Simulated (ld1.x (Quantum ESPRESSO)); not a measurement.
**Au: generating and testing an ultrasoft potential**

Task: generate the file, and judge it by its errors in other configurations, its logarithmic derivatives, its ghosts and its cutoff.

Program: ld1.x (Quantum ESPRESSO) 7.5. Reference atom: PBEsol, scalar-relativistic, spherical and spin-unpolarised. All values are calculated.

## 1. The atom and the settings

The settings as typed:

```
element                 : gold (Au, Z = 79)
type                    : ultrasoft
frozen core             : [Xe] 4f14
valence charge          : 11
reference configuration : 5d10 6s0.5 6p0 (charge +0.5)
partial waves           : 6s (bound): rcut 2.10, rcutus 2.55 bohr; 6s channel at -0.1 Ry: rcut 2.10, rcutus 2.55 bohr; 6p (bound, empty): rcut 2.45, rcutus 3.05 bohr; 6p channel at 0.3 Ry: rcut 2.45, rcutus 3.05 bohr; 5d (bound): rcut 1.70, rcutus 1.85 bohr; 5d channel at 0.65 Ry: rcut 1.70, rcutus 1.85 bohr
local potential         : all-electron potential smoothed inside 1.40 bohr (lloc = -1)
core correction         : a·sin(br)/r model core inside 1.70 bohr
augmentation charge     : PSQ, inside the norm-conserving radii
```

## 2. Generation

Contents of Au.in:

```
 &input
   title='Au', zed=79., rel=1, dft='PBESOL', iswitch=3,
   config='[Xe] 4f14 5d10 6s0.5 6p0',
   nld=3, rlderiv=3.30, eminld=-3.0, emaxld=5.0, deld=0.02
 /
 &inputp
   pseudotype=3, tm=.true., lloc=-1, rcloc=1.40,
   nlcc=.true., rcore=1.70,
   which_augfun='PSQ', rmatch_augfun_nc=.true.,
   file_pseudopw='Au.UPF', file_wfcaegen='ae.wfc', file_wfcncgen='nc.wfc', file_beta='beta', file_chi='chi', file_wfcusgen='us.wfc'
 /
6
6S  1  0   0.50   0.00  2.10  2.55  0.0
6S  1  0   0.00  -0.10  2.10  2.55  0.0
6P  2  1   0.00   0.00  2.45  3.05  0.0
6P  2  1   0.00   0.30  2.45  3.05  0.0
5D  3  2  10.00   0.00  1.70  1.85  0.0
5D  3  2   0.00   0.65  1.70  1.85  0.0
 &test
   configts(1)='5d10 6s0.5 6p0'
 /
```

Started as:

```
ld1.x < Au.in > Au.out
```

The output, Au.out (without the banner and most projector matrices):

```text
     Program LD1 v.7.5
     --------------------------- All-electron run ----------------------------

     Au
     scalar relativistic calculation

     atomic number is 79.00
     dft =PBESOL   lsd =0 sic =0 latt =0  beta=0.20 tr2=1.0E-14
     Exchange-correlation= PBESOL
                           (   1   4  10   8   0   0   0)
     mesh =1279 r(mesh) = 100.03820 a.u. xmin = -7.00 dx = 0.01250
     1 Ry =  13.60569312 eV, c = 137.03599908

     n l     nl                  e(Ry)          e(Ha)          e(eV)
     1 0     1S 1( 2.00)     -5936.0586     -2968.0293    -80764.1914
     2 0     2S 1( 2.00)     -1047.6059      -523.8030    -14253.4050
     2 1     2P 1( 6.00)      -905.6774      -452.8387    -12322.3693
     3 0     3S 1( 2.00)      -247.4753      -123.7376     -3367.0729
     3 1     3P 1( 6.00)      -206.3193      -103.1597     -2807.1177
     4 0     4S 1( 2.00)       -53.9231       -26.9616      -733.6617
     4 1     4P 1( 6.00)       -40.4295       -20.2147      -550.0713
     3 2     3D 1(10.00)      -162.3749       -81.1875     -2209.2232
     5 0     5S 1( 2.00)        -8.2715        -4.1357      -112.5389
     5 1     5P 1( 6.00)        -4.6990        -2.3495       -63.9338
     4 2     4D 1(10.00)       -24.2416       -12.1208      -329.8236
     4 3     4F 1(14.00)        -6.2671        -3.1336       -85.2686
     5 2     5D 1(10.00)        -0.8078        -0.4039       -10.9912
     6 0     6S 1( 0.50)        -0.6915        -0.3457        -9.4079
     6 1     6P 1( 0.00)        -0.2567        -0.1283        -3.4920

     final scf error:  9.6E-15 reached in  30 iterations

     Etot =  -38012.952200 Ry,  -19006.476100 Ha, -517192.562334 eV

     Ekin =   42539.958621 Ry,   21269.979311 Ha,  578785.622463 eV
     Encl =  -94586.758943 Ry,  -47293.379471 Ha,-1286918.415676 eV
     Eh   =   14747.727102 Ry,    7373.863551 Ha,  200653.049212 eV
     Exc  =    -713.878980 Ry,    -356.939490 Ha,   -9712.818333 eV

     normalization and overlap integrals

     s(1S/1S) =  1.000000  <r> =   0.0169  <r2> =    0.0004  r(max) =   0.0104
     s(2S/2S) =  1.000000  <r> =   0.0711  <r2> =    0.0060  r(max) =   0.0604
     s(2P/2P) =  1.000000  <r> =   0.0643  <r2> =    0.0050  r(max) =   0.0501
     s(3S/3S) =  1.000000  <r> =   0.1839  <r2> =    0.0387  r(max) =   0.1704
     s(3P/3P) =  1.000000  <r> =   0.1852  <r2> =    0.0398  r(max) =   0.1683
     s(4S/4S) =  1.000000  <r> =   0.4071  <r2> =    0.1870  r(max) =   0.3841
     s(4P/4P) =  1.000000  <r> =   0.4337  <r2> =    0.2138  r(max) =   0.4038
     s(3D/3D) =  1.000000  <r> =   0.1677  <r2> =    0.0329  r(max) =   0.1378
     s(5S/5S) =  1.000000  <r> =   0.9268  <r2> =    0.9642  r(max) =   0.8441
     s(5P/5P) =  1.000000  <r> =   1.0732  <r2> =    1.3043  r(max) =   0.9565
     s(4D/4D) =  1.000000  <r> =   0.4585  <r2> =    0.2429  r(max) =   0.4088
     s(4F/4F) =  1.000000  <r> =   0.4987  <r2> =    0.3017  r(max) =   0.3746
     s(5D/5D) =  1.000000  <r> =   1.5963  <r2> =    3.0611  r(max) =   1.2129
     s(6S/6S) =  1.000000  <r> =   2.7235  <r2> =    8.4765  r(max) =   2.2661
     s(6P/6P) =  1.000000  <r> =   4.0653  <r2> =   19.2829  r(max) =   3.2157

     ------------------------ End of All-electron run ------------------------

     --------------------- Generating US pseudopotential ---------------------

      Generating local potential from pseudized AE potential:
      Matching radius rcloc =   1.4000

      Local pseudo, rcloc= 1.392 Estimated cut-off energy=    13.03 Ry

      Computing core charge for nlcc:

       r > 1.72 : true rho core
       r < 1.72 : rho core = a sin(br)/r    a=   2.27  b=   1.61

      Integrated core pseudo-charge :   2.97
      Wfc-us  6S rcutus= 2.536  Estimated cut-off energy=     7.19 Ry
      Wfc-us  6S rcutus= 2.536  Estimated cut-off energy=     8.31 Ry
      Wfc-us  6P rcutus= 3.021  Estimated cut-off energy=     8.12 Ry
      Wfc-us  6P rcutus= 3.021  Estimated cut-off energy=     9.10 Ry
      Wfc-us  5D rcutus= 1.832  Estimated cut-off energy=    34.56 Ry
      Wfc-us  5D rcutus= 1.832  Estimated cut-off energy=    44.99 Ry

     Q pseudized with Bessel functions
     Expected ecutrho=     146.0363 due to l1=  2   l2=  2

     ------------------- End of pseudopotential generation -------------------

     [... the all-electron block is printed once more ...]


     Computing logarithmic derivative in   3.31787
     Computing logarithmic derivative in   3.31787
     Computing the partial wave expansion
     R is outside the sphere for l=    0 j= 0.00
     R is outside the sphere for l=    0 j= 0.00
     R is outside the sphere for l=    1 j= 0.00
     R is outside the sphere for l=    1 j= 0.00
     R is outside the sphere for l=    2 j= 0.00
     R is outside the sphere for l=    2 j= 0.00

     ---------------------- Testing the pseudopotential ----------------------

     Au
     scalar relativistic calculation

     atomic number is 79.00   valence charge is 11.00
     dft =PBESOL   lsd =0 sic =0 latt =0  beta=0.20 tr2=1.0E-14
     mesh =1279 r(mesh) = 100.03820 xmin = -7.00 dx = 0.01250

     n l     nl             e AE (Ry)        e PS (Ry)    De AE-PS (Ry)
     3 2     5D   1(10.00)       -0.80784       -0.80784        0.00000
     1 0     6S   1( 0.50)       -0.69146       -0.69147        0.00000
     2 1     6P   1( 0.00)       -0.25666       -0.25666        0.00000

     eps = 6.4E-15  iter =  4

     Etot =  -38012.952200 Ry,  -19006.476100 Ha, -517192.562334 eV
     Etotps =   -70.549292 Ry,     -35.274646 Ha,    -959.872018 eV

     Ekin =      40.639076 Ry,      20.319538 Ha,     552.922797 eV
     Encl =    -181.026022 Ry,     -90.513011 Ha,   -2462.984503 eV
     Ehrt =      61.767805 Ry,      30.883903 Ha,     840.393805 eV
     Ecxc =     -14.578508 Ry,      -7.289254 Ha,    -198.350704 eV
     (Ecc =      -2.502296 Ry,      -1.251148 Ha,     -34.045474 eV)
     Epseu=      22.648356 Ry,      11.324178 Ha,     308.146588 eV

     ---------------------- End of pseudopotential test ----------------------
```

It took 2.2 s on 1 thread of Neoverse-V1, shared host. (Generation and the later configuration tests together.)

Partial waves on a coarse radial grid (AE all-electron, PS pseudo):

```
r (bohr)    6s AE   6s PS
   0.152  -0.1336  0.0746
   0.305   0.2036  0.1489
   0.458   0.0149  0.2215
   0.610  -0.2512  0.2910
   0.762  -0.3214  0.3571
   0.915  -0.2261  0.4196
   1.068  -0.0521  0.4771
   1.220   0.1349  0.5286
   1.372   0.3032  0.5739
   1.525   0.4404  0.6127
   1.678   0.5434  0.6442
   1.830   0.6145  0.6678
   1.982   0.6591  0.6834
   2.135   0.6822  0.6909
   2.288   0.6880  0.6900
   2.440   0.6806  0.6807
   2.592   0.6633  0.6633
   2.745   0.6386  0.6386
   2.898   0.6089  0.6089
   3.050   0.5761  0.5761
   3.202   0.5415  0.5415
   3.355   0.5059  0.5059
   3.508   0.4703  0.4703
   3.660   0.4358  0.4358
   3.812   0.4024  0.4024
   3.965   0.3702  0.3702
```

## 3. Testing the new file in other configurations

Contents of Au.test.in:

```
 &input
   title='Au', zed=79., rel=1, dft='PBESOL', iswitch=2,
   config='[Xe] 4f14 5d10 6s0.5 6p0'
 /
 &test
   file_pseudo='Au.UPF', nconf=8,
   configts(1)='5d10 6s0.5 6p0',
   configts(2)='5d10 6s1 6p0',
   configts(3)='5d10 6s0 6p0',
   configts(4)='5d9 6s0 6p0',
   configts(5)='5d7 6s0 6p0',
   configts(6)='5d9 6s1 6p1',
   configts(7)='5d10 6s0 6p1',
   configts(8)='5d9 6s1 6p0'
 /
```

Started as:

```
ld1.x < Au.test.in > Au.test.out
```

Au.test.out, the pseudopotential blocks:

```text
     ---------------------- Testing the pseudopotential ----------------------

     Au
     scalar relativistic calculation

     atomic number is 79.00   valence charge is 11.00
     dft =PBESOL   lsd =0 sic =0 latt =0  beta=0.20 tr2=1.0E-14
     mesh =1279 r(mesh) = 100.03820 xmin = -7.00 dx = 0.01250

     n l     nl             e AE (Ry)        e PS (Ry)    De AE-PS (Ry)
     3 2     5D   1(10.00)       -0.80784       -0.80784        0.00000
     1 0     6S   1( 0.50)       -0.69146       -0.69147        0.00000
     2 1     6P   1( 0.00)       -0.25666       -0.25666        0.00000

     eps = 6.8E-15  iter =  4

     Etot =  -38012.952200 Ry,  -19006.476100 Ha, -517192.562334 eV
     Etotps =   -70.549292 Ry,     -35.274646 Ha,    -959.872020 eV

     Ekin =      40.639076 Ry,      20.319538 Ha,     552.922795 eV
     Encl =    -181.026022 Ry,     -90.513011 Ha,   -2462.984504 eV
     Ehrt =      61.767805 Ry,      30.883903 Ha,     840.393805 eV
     Ecxc =     -14.578508 Ry,      -7.289254 Ha,    -198.350704 eV
     (Ecc =      -2.502296 Ry,      -1.251148 Ha,     -34.045474 eV)
     Epseu=      22.648357 Ry,      11.324178 Ha,     308.146588 eV

     ---------------------- End of pseudopotential test ----------------------

     ---------------------- Testing the pseudopotential ----------------------

     Au
     [...]
     n l     nl             e AE (Ry)        e PS (Ry)    De AE-PS (Ry)
     3 2     5D   1(10.00)       -0.50724       -0.50789        0.00065
     1 0     6S   1( 1.00)       -0.42628       -0.42575       -0.00053
     2 1     6P   1( 0.00)       -0.05160       -0.05145       -0.00015

     eps = 1.2E-15  iter = 10

     Etot =  -38013.230814 Ry,  -19006.615407 Ha, -517196.353070 eV
     Etotps =   -70.827867 Ry,     -35.413934 Ha,    -963.662223 eV
     dEtot_ae =      -0.278614 Ry
     dEtot_ps =      -0.278575 Ry,   Delta E=      -0.000039 Ry

     [...]
     ---------------------- End of pseudopotential test ----------------------

     ---------------------- Testing the pseudopotential ----------------------

     Au
     [...]
     n l     nl             e AE (Ry)        e PS (Ry)    De AE-PS (Ry)
     3 2     5D   1(10.00)       -1.12868       -1.12803       -0.00065
     1 0     6S   1( 0.00)       -0.97196       -0.97273        0.00077
     2 1     6P   1( 0.00)       -0.48608       -0.48648        0.00040

     eps = 3.0E-15  iter = 14

     Etot =  -38012.537066 Ry,  -19006.268533 Ha, -517186.914144 eV
     Etotps =   -70.133828 Ry,     -35.066914 Ha,    -954.219345 eV
     dEtot_ae =       0.415134 Ry
     dEtot_ps =       0.415464 Ry,   Delta E=      -0.000330 Ry

     [...]
     ---------------------- End of pseudopotential test ----------------------

     ---------------------- Testing the pseudopotential ----------------------

     Au
     [...]
     n l     nl             e AE (Ry)        e PS (Ry)    De AE-PS (Ry)
     3 2     5D   1( 9.00)       -2.01124       -2.02005        0.00882  !
     1 0     6S   1( 0.00)       -1.67248       -1.67294        0.00046
     2 1     6P   1( 0.00)       -1.06545       -1.06537       -0.00009

     eps = 1.0E-15  iter = 12

     Etot =  -38010.976112 Ry,  -19005.488056 Ha, -517165.676280 eV
     Etotps =   -68.569436 Ry,     -34.284718 Ha,    -932.934699 eV
     dEtot_ae =       1.976089 Ry
     dEtot_ps =       1.979857 Ry,   Delta E=      -0.003768 Ry

     [...]
     ---------------------- End of pseudopotential test ----------------------

     ---------------------- Testing the pseudopotential ----------------------

     Au
     [...]
     n l     nl             e AE (Ry)        e PS (Ry)    De AE-PS (Ry)
     3 2     5D   1( 7.00)       -4.04343       -4.10748        0.06405  !
     1 0     6S   1( 0.00)       -3.27381       -3.28281        0.00900  !
     2 1     6P   1( 0.00)       -2.45371       -2.45803        0.00432

     eps = 1.3E-15  iter =  9

     Etot =  -38004.975084 Ry,  -19002.487542 Ha, -517084.028135 eV
     Etotps =   -62.502335 Ry,     -31.251167 Ha,    -850.387585 eV
     dEtot_ae =       7.977117 Ry
     dEtot_ps =       8.046958 Ry,   Delta E=      -0.069841 Ry

     [...]
     ---------------------- End of pseudopotential test ----------------------

     ---------------------- Testing the pseudopotential ----------------------

     Au
     [...]
     n l     nl             e AE (Ry)        e PS (Ry)    De AE-PS (Ry)
     3 2     5D   1( 9.00)       -0.80869       -0.81747        0.00878  !
     1 0     6S   1( 1.00)       -0.60217       -0.60102       -0.00115
     2 1     6P   1( 1.00)       -0.15298       -0.15259       -0.00039

     eps = 3.5E-15  iter = 16

     Etot =  -38012.675221 Ry,  -19006.337610 Ha, -517188.793837 eV
     Etotps =   -70.267977 Ry,     -35.133989 Ha,    -956.044537 eV
     dEtot_ae =       0.276979 Ry
     dEtot_ps =       0.281315 Ry,   Delta E=      -0.004335 Ry

     [...]
     ---------------------- End of pseudopotential test ----------------------

     ---------------------- Testing the pseudopotential ----------------------

     Au
     [...]
     n l     nl             e AE (Ry)        e PS (Ry)    De AE-PS (Ry)
     3 2     5D   1(10.00)       -0.66373       -0.66374        0.00001
     1 0     6S   1( 0.00)       -0.54287       -0.54305        0.00018
     2 1     6P   1( 1.00)       -0.13269       -0.13270        0.00002

     eps = 5.6E-15  iter = 17

     Etot =  -38012.838304 Ry,  -19006.419152 Ha, -517191.012703 eV
     Etotps =   -70.435353 Ry,     -35.217677 Ha,    -958.321801 eV
     dEtot_ae =       0.113896 Ry
     dEtot_ps =       0.113939 Ry,   Delta E=      -0.000043 Ry

     [...]
     ---------------------- End of pseudopotential test ----------------------

     ---------------------- Testing the pseudopotential ----------------------

     Au
     [...]
     n l     nl             e AE (Ry)        e PS (Ry)    De AE-PS (Ry)
     3 2     5D   1( 9.00)       -1.30155       -1.30985        0.00830  !
     1 0     6S   1( 1.00)       -1.05805       -1.05678       -0.00127
     2 1     6P   1( 0.00)       -0.53816       -0.53729       -0.00087

     eps = 8.2E-15  iter = 12

     Etot =  -38012.337452 Ry,  -19006.168726 Ha, -517184.198260 eV
     Etotps =   -69.930723 Ry,     -34.965362 Ha,    -951.455962 eV
     dEtot_ae =       0.614748 Ry
     dEtot_ps =       0.618569 Ry,   Delta E=      -0.003821 Ry

     [...]
     ---------------------- End of pseudopotential test ----------------------
```

Excitation and ionisation energies from 5d10 6s0.5 6p0, with the error of the potential.

| valence configuration | charge | ΔE all-electron (eV) | error AE − PS (meV) |
| --- | --- | --- | --- |
| 5d10 6s1 6p0 | 0 | -3.791 | -0.5 |
| 5d10 6s0 6p0 | +1 | 5.648 | -4.5 |
| 5d9 6s0 6p0 | +2 | 26.886 | -51 |
| 5d7 6s0 6p0 | +4 | 108.534 | -950 |
| 5d9 6s1 6p1 | 0 | 3.768 | -59 |
| 5d10 6s0 6p1 | 0 | 1.550 | -0.6 |
| 5d9 6s1 6p0 | +1 | 8.364 | -52 |

## 4. Scattering by logarithmic derivatives

Taken from the files of the generation run. The phase is arctan(r·u′/u) with u = r·R, unwrapped, with energies in Ry. A pole is an energy at which the radial function vanishes at the test radius. The pseudo phase is shifted by a multiple of π to meet the all-electron one at the reference energy. Levels narrower than the energy grid can be missing from the poles. The last column is the largest difference on the grid between −1 and +1 Ry.

| channel | radius (bohr) | reference (Ry) | poles AE | poles PS | window around the reference with phases within 0.05 rad (Ry) | largest difference near zero (rad) |
| --- | --- | --- | --- | --- | --- | --- |
| s | 3.32 | -0.69 | -0.07, 4.92 | -0.07, 4.53 | below 2.1 | 0.000 |
| p | 3.32 | -0.26 | 1.02 | 1.02 | below 2.8 | 0.000 |
| d | 3.32 | -0.81 | -0.72, 2.92 | -0.72, 2.92 | the whole range | 0.000 |

Phases (rad) along the scan:

```
E (Ry)    s AE    s PS    d AE    d PS
 -3.00   1.365   1.365   1.392   1.392
 -2.52   1.335   1.335   1.374   1.374
 -2.04   1.284   1.284   1.348   1.348
 -1.56   1.177   1.177   1.303   1.303
 -1.08   0.730   0.730   1.143   1.143
 -0.60  -1.186  -1.186  -1.704  -1.704
 -0.12  -1.554  -1.554  -1.884  -1.884
  0.36  -1.677  -1.677  -2.094  -2.094
  0.84  -1.777  -1.777  -2.800  -2.800
  1.32  -1.925  -1.926  -4.108  -4.108
  1.80  -2.330  -2.344  -4.485  -4.485
  2.28  -3.703  -3.750  -4.619  -4.619
  2.76  -4.349  -4.369  -4.693  -4.693
  3.24  -4.528  -4.543  -4.748  -4.748
  3.72  -4.610  -4.626  -4.800  -4.799
  4.20  -4.660  -4.681  -4.863  -4.862
  4.68  -4.697  -4.728  -4.968  -4.966
```

## 5. Plane-wave convergence, by spherical Bessel functions

A separate test, outside the generator: the pseudo-atom's Hamiltonian at the reference potential is diagonalised in spherical Bessel functions j_l(qr) that vanish at 20 bohr, with q² up to the cutoff.

All-electron valence levels (Ry): 6s -0.6915, 6p -0.2567, 5d -0.8078. The lowest levels of each channel (Ry) by cutoff; the last column sums, over occupied levels, occupation times the distance from the level at 400 Ry. A positive value at high cutoff is not a bound level.

```
cutoff (Ry)      s #1     s #2     p #1     p #2     d #1     d #2    f #1  Σ f·Δε (mRy)
          8   -4.0689  -0.6911  -0.2566  -0.0355  -0.1902  -0.0091  0.0378        6176.5
         12  -19.0585  -0.6915  -0.2567  -0.0355  -0.4456  -0.0190  0.0378        3622.8
         15  -26.5113  -0.6915  -0.8140  -0.2566  -0.5839  -0.0215  0.0378        2239.8
         21  -38.1292  -0.6915  -4.0794  -0.2567  -0.7751  -0.0241  0.0378         327.9
         25  -40.0511  -0.6915  -5.7702  -0.2567  -0.7952  -0.0243  0.0378         126.6
         35  -41.8810  -0.6915  -7.5369  -0.2567  -5.9762  -0.8018  0.0378          60.9
         40  -42.1021  -0.6915  -7.8114  -0.2567  -7.1929  -0.8061  0.0378          17.5
         45  -42.1822  -0.6915  -8.0531  -0.2567  -7.2853  -0.8072  0.0378           6.8
         50  -42.2429  -0.6915  -8.1412  -0.2567  -7.2939  -0.8077  0.0378           1.3
         55  -42.2584  -0.6915  -8.1948  -0.2567  -7.2979  -0.8078  0.0378           0.7
         70  -42.2677  -0.6915  -8.2581  -0.2567  -7.3290  -0.8078  0.0378           0.4
        400  -42.2717  -0.6915  -8.2713  -0.2567  -7.3417  -0.8079  0.0378           0.0
```

The sum stays within 10 mRy from 45 Ry and within 1 mRy from 55 Ry. The sum leaves out empty levels, which can need more. Ghost test: ghost states, bound below the all-electron valence or empty levels of the same l: s at -575.1 eV, p at -112.5 eV, d at -99.9 eV.

## 6. Outcome

```
                                                quantity                                             value
               cutoffs for 10 and 1 mRy, occupied levels                                   45 Ry and 55 Ry
                                            bound ghosts  s at -575.14 eV, p at -112.54 eV, d at -99.89 eV
                            largest test error (AE − PS)                         -950 meV, for 5d7 6s0 6p0
largest phase difference near zero energy, channels read                                         0.000 rad
         lowest eigenvalue of the overlap (Bessel basis)                                         0.084 (s)
               density cutoff estimated by the generator                                            146 Ry
```

**Reading.** It has a bound ghost (s, p, d), a state that the atom doesn't have, and that rules the file out. By total energies transferability is poor: the largest error is 950 meV on 108.5 eV, for 5d7 6s0 6p0. That test lies far up in energy; among those under 40 eV, nearer to bonding, the largest error is 59 meV. The potential is of middling hardness: the looser tolerance needs 45 Ry. The slowest occupied level is 5d: taken alone it needs 45 Ry to come within 1 mRy, against 6 Ry or less for 6s. Near zero energy the phases of the channels with partial waves agree within 0.001 rad. These are tests on the free atom; a crystal test is still owed.
